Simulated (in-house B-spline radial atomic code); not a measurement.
**Ts¹¹⁴⁺: binding energies from hole states**

Wanted: ΔSCF binding energies of Ts¹¹⁴⁺.

Program: in-house B-spline radial atomic code version 1. Level of theory: Dirac-Hartree-Fock, average of configuration, Fermi nucleus, basis-set limit. These are calculated values, not measurements, unless marked.

### 1 Starting point

| Property | Result |
| --- | --- |
| element | tennessine (Z = 117) |
| charge | +114 |
| electrons | 3 |
| configuration | [He] 2s1 |
| Hamiltonian | Dirac-Coulomb |
| nucleus | Fermi, rms radius 6.129 fm |

Outer shells as boxes (Hund's rule):

[He] 2s1
```
[He] core
2s [↑ ]
```

The boxes draw the filling by Hund's rule, which heavy ions in jj coupling don't follow; these runs average over all states of the configuration.

The configuration is taken from the isoelectronic series, and need not be the lowest at this charge.

The run's settings:

```ini
Z = 117
electrons = 3.0
configuration = [He] 2s1
hamiltonian = dirac
method = hf
spin_polarised = False
nucleus = fermi
rms_radius = 6.128898200322215
mass_number = 294
atomic_mass = 294.21084
speed_of_light = 137.035999084
```

From the earlier run of the reference: total energy -19967.290595 hartree. Levels, eight at most:

| orbital | occupation | energy (eV) | <r> (bohr) |
| --- | --- | --- | --- |
| 1s1/2 | 2 | -237844.2 | 0.008941 |
| 2s1/2 | 1 | -62639.9 | 0.03559 |

### 2 The 1s hole

Changes to the settings of step 1:

```diff
@@ -1,4 +1,4 @@
 Z = 117
-electrons = 3.0
-configuration = [He] 2s1
+electrons = 2.0
+configuration = 1s1 2s1
 hamiltonian = dirac
```

Results of the run (chosen fields of its result record, rounded):

```text
{
  "status": "converged",
  "iterations": 16,
  "energy [hartree]": {"total": -11230.0924891, "kinetic": 20444.3370739, "nuclear": -31708.3006896, "coulomb": 34.254254846, "exact_exchange": -0.38312819441},
  "breit [hartree]": {"gaunt": 0.5395374, "retardation": -0.2541013, "frequency_dependence": 0.0402669},
  "qed [hartree]": {"uehling": -19.62716, "wichmann_kroll": 1.242084},
  "recoil [hartree]": 0.02093942,
  "orbitals [hartree, bohr; first row names the columns]": [
    ["name", "occ", "eps", "<r>"],
    ["1s1/2", 1.0, -8291.6148, 0.0086378],
    ["2s1/2", 1.0, -2904.6065, 0.035512]
  ],
  "sum_r [bohr^k]": {"-1": 271.6641, "1": 0.04414935, "2": 0.001661294},
  "energy_minus_base [hartree]": 8737.19811
}
```

It took 0.27 s on 1 thread, shared host.

energy_minus_base is the energy less that of the reference run.

### 3 The 2s hole

Changes to the settings of step 2:

```diff
@@ -2,3 +2,3 @@
 electrons = 2.0
-configuration = 1s1 2s1
+configuration = 1s2
 hamiltonian = dirac
```

Main fields:

```text
{
  "status": "converged",
  "iterations": 6,
  "energy [hartree]": {"total": -17665.3196646, "kinetic": 31345.4335104, "nuclear": -49121.6347037, "coulomb": 221.763057306, "exact_exchange": -110.881528653},
  "breit [hartree]": {"gaunt": 29.09175, "retardation": 0.0, "frequency_dependence": 0.0},
  "qed [hartree]": {"uehling": -31.88636, "wichmann_kroll": 2.055328},
  "recoil [hartree]": 0.03293842,
  "orbitals [hartree, bohr; first row names the columns]": [
    ["name", "occ", "eps", "<r>"],
    ["1s1/2", 2.0, -8777.2191, 0.0089353]
  ],
  "sum_r [bohr^k]": {"-1": 420.8819, "1": 0.0178706, "2": 0.0002363364},
  "energy_minus_base [hartree]": 2301.97093
}
```

Wall time 0.1 s (1 thread, shared host).

### 4 What the holes cost

| hole | ΔSCF (eV) | −ε of the parent (eV) | −ε less ΔSCF (eV) |
| --- | --- | --- | --- |
| 1s | 237751.3 | 237844.2 | 92.88 |
| 2s | 62639.8 | 62639.9 | 0.11 |

What this shows: Two partly filled shells share a symmetry and can mix in the average, which may lower the energy, in these hole states: 1s. Values are for the free ion, measured from the vacuum level.
